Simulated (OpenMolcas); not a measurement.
# CH6ClSi2 (SMILES C[Si]([SiH3])Cl), step by step, part 2 of 4

OpenMolcas 26.06. The steps go on from the part before.

## Step 4: The energy along one coordinate at CASPT2(3,3)/ANO-R1 (sfX2C, RICD fitting, ipea shift 0.25 Eh, pt2 variant SS) (run 3)

Input file step3.inp:

```
>>> COPY $CurrDir/step2.RasOrb $Project.RasOrb
>>> ForEach K in (1, 2, 3, 4, 5, 6, 7, 8, 9)

&GATEWAY
 Coord = $CurrDir/point$K.xyz
 Basis = ANO-R1
 Group = NoSym
 RICD

&SEWARD

&RASSCF
 FileOrb = $Project.RasOrb
 Spin = 2
 Nactel = 3 0 0
 Inactive = 27
 Ras2 = 3
 OrbListing = Nothing

&CASPT2
 Imaginary = 0.2
 Frozen = 16
>>> EndDo
```

Command:

```console
export MOLCAS_MEM=1860
pymolcas step3.inp > step3.log
```

What it wrote:

```text
--- Start Module: gateway ---

                                              &GATEWAY

                       available to each process: 1.9 GB of memory, 1 thread

++    Symmetry information:
      ---------------------

                    Character Table for C1

                             E
                    a        1  x, y, xy, Rz, z, xz, Ry, yz, Rx, I
--

++    Basis set information:
      ----------------------

      Basis set label: C.ANO-R...3S2P1D.

      Electronic valence basis set:
      ------------------
      Associated Effective Charge   6.000000 au
      Associated Actual Charge      6.000000 au
      Nuclear Model: Finite nucleus - Gaussian distribution
        Gaussian exponent, Xi/bohr**(-2):  6.80775E+08

      Shell  nPrim  nBasis  Cartesian Spherical Contaminant
         s      12       3        X
         p       7       2        X
         d       3       1                 X

      Basis set label: SI.ANO-R...4S3P1D.

      Electronic valence basis set:
      ------------------
      Associated Effective Charge  14.000000 au
      Associated Actual Charge     14.000000 au
      Nuclear Model: Finite nucleus - Gaussian distribution
        Gaussian exponent, Xi/bohr**(-2):  4.34677E+08

      Shell  nPrim  nBasis  Cartesian Spherical Contaminant
         s      16       4        X
         p      11       3        X
         d       7       1                 X

      Basis set label: CL.ANO-R...4S3P1D.

      Electronic valence basis set:
      ------------------
      Associated Effective Charge  17.000000 au
      Associated Actual Charge     17.000000 au
      Nuclear Model: Finite nucleus - Gaussian distribution
        Gaussian exponent, Xi/bohr**(-2):  3.84638E+08

      Shell  nPrim  nBasis  Cartesian Spherical Contaminant
         s      17       4        X
         p      11       3        X
         d       7       1                 X

      Basis set label: H.ANO-R...2S1P.

      Electronic valence basis set:
      ------------------
      Associated Effective Charge   1.000000 au
      Associated Actual Charge      1.000000 au
      Nuclear Model: Finite nucleus - Gaussian distribution
        Gaussian exponent, Xi/bohr**(-2):  2.12482E+09

      Shell  nPrim  nBasis  Cartesian Spherical Contaminant
         s       7       2        X
         p       4       1        X
--

++    Molecular structure info:
      -------------------------

                    ************************************************
                    **** Cartesian Coordinates / bohr, angstrom ****
                    ************************************************

     Center  Label                x              y              z                     x              y              z
        1      C1              -1.376388       2.711148      -1.473064             -0.728353       1.434678      -0.779512
        2      SI2             -0.574766      -0.734389      -1.447364             -0.304153      -0.388622      -0.765912
        3      SI3              2.537424      -1.918303       1.456767              1.342747      -1.015122       0.770888
[... 6 lines of this table left out ...]
       10      H10              4.908463      -0.542393       0.826355              2.597447      -0.287022       0.437288

                    ***************************************
                    *    InterNuclear Distances / bohr    *
                    ***************************************

               1 C1            2 SI2           3 SI3           4 CL4           5 H5            6 H6
    1 C1       0.000000
    2 SI2      3.537653        0.000000
    3 SI3      6.733027        4.418298        0.000000
    4 CL4      6.044703        3.918196        6.774457        0.000000
[... 5 lines of this table left out ...]
   10 H10      7.441251        5.939062        2.812894        9.147327        6.914308        8.038391

               7 H7            8 H8            9 H9           10 H10
    7 H7       0.000000
    8 H8      10.557791        0.000000
    9 H9       9.500051        4.580350        0.000000
   10 H10      9.308378        4.581845        4.575101        0.000000

                    *******************************************
                    *    InterNuclear Distances / angstrom    *
                    *******************************************

               1 C1            2 SI2           3 SI3           4 CL4           5 H5            6 H6
    1 C1       0.000000
    2 SI2      1.872045        0.000000
    3 SI3      3.562964        2.338062        0.000000
    4 CL4      3.198719        2.073420        3.584888        0.000000
[... 5 lines of this table left out ...]
   10 H10      3.937740        3.142816        1.488520        4.840557        3.658894        4.253733

               7 H7            8 H8            9 H9           10 H10
    7 H7       0.000000
    8 H8       5.586942        0.000000
    9 H9       5.027211        2.423817        0.000000
   10 H10      4.925781        2.424608        2.421039        0.000000

                    **************************************
                    *    Valence Bond Angles / degree    *
                    **************************************
                          Atom centers                 Phi
                      5 H5       1 C1       6 H6       108.71
                      5 H5       1 C1       7 H7       108.61
                      6 H6       1 C1       7 H7       108.42
                      8 H8       3 SI3      9 H9       109.10
                      8 H8       3 SI3     10 H10      109.24
                      9 H9       3 SI3     10 H10      108.74
--

[... 136 lines left out ...]
      Convergence after 12 iterations
[... 12 lines left out ...]
      conf/sym  111     Coeff  Weight
[... 14 lines left out ...]
      RASSCF energy for state  1                  -1081.43291576
[... 42 lines left out ...]
      Dipole Moment (debye):
[... 133 lines left out ...]
      Imaginary shift                            0.20
[... 51 lines left out ...]
      Total energy:           -1081.8856254196
[... 291 lines left out ...]
                                         RASSCF iterations: Energy and convergence statistics
[... 22 lines left out ...]
      energy=   -1081.444068
[... 11 lines left out ...]
++    Final optimization conditions:
[... 17 lines left out ...]
      Von Neumann Entropy (Root   1) =  0.56986
[... 120 lines left out ...]
 ###    WARNING: User changed nr of frozen orbitals.                         ###
[... 89 lines left out ...]
      Reference energy:       -1081.4440681072
[... 227 lines left out ...]
      Nuclear repulsion energy =  256.93662462
[... 89 lines left out ...]
      printout of CI-coefficients larger than  0.05 for root  1
[... 9 lines left out ...]
      *                                                    Final results                                                     *
[... 19 lines left out ...]
::    RASSCF root number  1 Total energy:  -1081.43982072
[... 109 lines left out ...]
      Spin density orbitals for root   1 are written to the SPDORB.1 file
[... 98 lines left out ...]
  FINAL CASPT2 RESULT:
[... 26 lines left out ...]
::    CASPT2 Root  1     Total energy:  -1081.89108163
[... 289 lines left out ...]
      Note: transformation to natural orbitals
[... 8 lines left out ...]
      Natural orbitals and occupation numbers for root  1
[... 20 lines left out ...]
      Final state energy(ies):
[... 111 lines left out ...]
      Natural orbitals for root   1 are written to the RASORB.1 file
[... 72 lines left out ...]
 Compute H0 matrices for state    1
[... 34 lines left out ...]
      Reference weight:           0.84035
[... 300 lines left out ...]
      Convergence after 13 iterations
[... 12 lines left out ...]
      conf/sym  111     Coeff  Weight
[... 14 lines left out ...]
      RASSCF energy for state  1                  -1081.38576765
[... 42 lines left out ...]
      Dipole Moment (debye):
[... 133 lines left out ...]
      Imaginary shift                            0.20
[... 50 lines left out ...]
      Total energy:           -1081.8336242951
[... 289 lines left out ...]
                                         RASSCF iterations: Energy and convergence statistics
[... 22 lines left out ...]
      energy=   -1081.347070
[... 11 lines left out ...]
++    Final optimization conditions:
[... 17 lines left out ...]
      Von Neumann Entropy (Root   1) =  0.87482
[... 120 lines left out ...]
 ###    WARNING: User changed nr of frozen orbitals.                         ###
[... 87 lines left out ...]
      Reference energy:       -1081.3470700906
[... 225 lines left out ...]
      Nuclear repulsion energy =  254.29615487
[... 89 lines left out ...]
      printout of CI-coefficients larger than  0.05 for root  1
[... 9 lines left out ...]
      *                                                    Final results                                                     *
[... 19 lines left out ...]
::    RASSCF root number  1 Total energy:  -1081.31397057
[... 109 lines left out ...]
      Spin density orbitals for root   1 are written to the SPDORB.1 file
[... 97 lines left out ...]
  FINAL CASPT2 RESULT:
[... 27 lines left out ...]
::    CASPT2 Root  1     Total energy:  -1081.75642280
[... 287 lines left out ...]
      Note: transformation to natural orbitals
[... 9 lines left out ...]
      Natural orbitals and occupation numbers for root  1
[... 20 lines left out ...]
      Final state energy(ies):
[... 111 lines left out ...]
      Natural orbitals for root   1 are written to the RASORB.1 file
[... 72 lines left out ...]
 Compute H0 matrices for state    1
[... 32 lines left out ...]
      Reference weight:           0.84106
[... 301 lines left out ...]
      Convergence after 11 iterations
[... 12 lines left out ...]
      conf/sym  111     Coeff  Weight
[... 16 lines left out ...]
      RASSCF energy for state  1                  -1081.28127935
[... 42 lines left out ...]
      Dipole Moment (debye):
[... 58 lines left out ...]
      NBO located      1.000 non-bonded electrons on atom SI2
      NBO located      0.999 non-bonded electrons on atom SI2
      NBO located      0.999 non-bonded electrons on atom SI2
      NBO located      0.974 non-bonded electrons on atom SI3
      NBO located      1.000 non-bonded electrons on atom SI3
      NBO located      0.999 non-bonded electrons on atom SI3
      NBO located      0.992 non-bonded electrons on atom SI3
      NBO located      0.992 non-bonded electrons on atom SI3
      NBO located      1.001 non-bonded electrons on atom CL4
      NBO located      0.998 non-bonded electrons on atom CL4
      NBO located      1.000 non-bonded electrons on atom CL4
      NBO located      1.000 non-bonded electrons on atom CL4
      NBO located      1.000 non-bonded electrons on atom CL4
      NBO located      1.000 non-bonded electrons on atom CL4
      The remaining    9.766 electrons are to be considered as diffuse
--

--

      Average orbitals are written to the RASORB file
      Natural orbitals for root   1 are written to the RASORB.1 file
      Spin density orbitals for root   1 are written to the SPDORB.1 file

--- Stop Module: rasscf /rc=_RC_ALL_IS_WELL_ ---
--- Module rasscf spent 2 seconds ---

--- Start Module: caspt2 ---

                                              &CASPT2

                       available to each process: 1.9 GB of memory, 1 thread

 ###############################################################################
 ###    WARNING: User changed nr of frozen orbitals.                         ###
 ###############################################################################

++    Wave function specifications:
      -----------------------------

      Number of closed shell electrons          22
      Number of electrons in active shells       3
      Max number of holes in RAS1 space          0
      Max number of electrons in RAS3 space      0
      Number of inactive orbitals               11
      Number of active orbitals                  3
      Number of secondary orbitals              68
      Spin quantum number                      0.5
      State symmetry                             1
      Number of CSFs                             8
      Number of CASSCF root(s) available         1
      CASPT2 state passed to geometry opt.       1
      A file JOBMIX will be created
      This is a CASSCF or RASSCF reference function
--

++    Orbital specifications:
      -----------------------

      Symmetry species                           1
                                                 a
      Frozen orbitals                           16
      Inactive orbitals                         11
      Active orbitals                            3
      Secondary orbitals                        68
      Deleted orbitals                           0
      Number of basis functions                 98
--

++    CASPT2 specifications:
      ----------------------

      Type of calculation                        SS-CASPT2
      Fock operator                              state-specific
      IPEA shift                                 0.25
      Real shift                                 0.00
      Imaginary shift                            0.20
      The input orbitals will be transformed to quasi-canonical
--

--------------------------------------------------------------------------------
 Estimated memory requirements:
  POLY3 :                   250248
  RHS:                      586568
  SIGMA :                   559672
  PRPCTL:                        0
 Available workspace:    232484322

++ CASPT2 computation for group   1

********************************************************************************
 Multi-State initialization phase begins for group   1
--------------------------------------------------------------------------------
********************************************************************************
 Compute H0 matrices for state    1
--------------------------------------------------------------------------------
--------------------------------------------------------------------------------
 H0 matrices have been computed.

********************************************************************************
  CASPT2 EQUATION SOLUTION
--------------------------------------------------------------------------------

  Total nr of CASPT2 parameters:
   Before reduction:      494470
   After  reduction:      484316

 Variance of |WF0>:       1.1311306852

 The contributions to the second order correlation energy in atomic units.
-----------------------------------------------------------------------------------------------------------------------------
  IT.      VJTU        VJTI        ATVX        AIVX        VJAI        BVAT        BJAT        BJAI        TOTAL       RNORM
-----------------------------------------------------------------------------------------------------------------------------
   1    -0.000045   -0.000114   -0.000068   -0.009039   -0.016980   -0.001011   -0.053251   -0.352519   -0.433027    0.001544
   2    -0.000046   -0.000115   -0.000069   -0.009097   -0.016992   -0.001013   -0.053291   -0.352547   -0.433169    0.000179
   3    -0.000046   -0.000115   -0.000069   -0.009099   -0.016990   -0.001013   -0.053289   -0.352543   -0.433164    0.000026
   4    -0.000046   -0.000115   -0.000069   -0.009098   -0.016990   -0.001013   -0.053289   -0.352542   -0.433161    0.000003
-----------------------------------------------------------------------------------------------------------------------------

  FINAL CASPT2 RESULT:

      Reference energy:       -1081.2812793460
      E2 (Non-variational):      -0.4331612463
      Shift correction:          -0.0036514150
      E2 (Variational):          -0.4368126613
      Total energy:           -1081.7180920073
      Residual norm:              0.0000004419
      Reference weight:           0.84242

      Contributions to the CASPT2 correlation energy
      Active & Virtual Only:         -0.0010818215
      One Inactive Excited:          -0.0624323879
      Two Inactive Excited:          -0.3696470369

++ Denominators, etc.
--------------------------------------------------------------------------------------------------------------
 Report on small energy denominators, large coefficients, and large energy contributions.
CASE  SYMM ACTIVE-MIX  NON-ACTIVE INDICES          DENOMINATOR     RHS VALUE       COEFFICIENT     CONTRIBUTION
VJTU     1  Mu1.0001  In1.027                       0.27570811     -0.00007284      0.00066738     -0.00000005
VJTU     1  Mu1.0002  In1.027                       0.29770009      0.00028186     -0.00056991     -0.00000016
BJAIM    1  Se1.054 In1.025 Se1.054 In1.026         2.43889487     -0.07928706      0.03231813     -0.00256241
--

   (Skipping property calculation,
    use PROP keyword to activate)
--

  Total CASPT2 energies:
::    CASPT2 Root  1     Total energy:  -1081.71809201

  A NEW JOBIPH FILE NAMED 'JOBMIX' IS PREPARED.
********************************************************************************
--- Stop Module: caspt2 /rc=_RC_ALL_IS_WELL_ ---

>>> END FOREACH

.##################.
.# Happy landing! #.
.##################.

    Timing: Wall=60.80 User=56.32 System=4.39
```

Run time: 61 s. Hardware: 1 thread of Intel Xeon 6975P-C (Granite Rapids), shared host; peak memory 0.09 GiB.

The scan, from its lowest point:

```tsv
H5–C1 (Å)	energy (kJ/mol)
0.984	27.5
1.093	0.0
1.202	13.2
1.366	69.2
1.585	164.0
1.858	272.6
2.186	366.7
2.623	434.8
3.278	467.4
```

(Continued in part 3 of 4.)
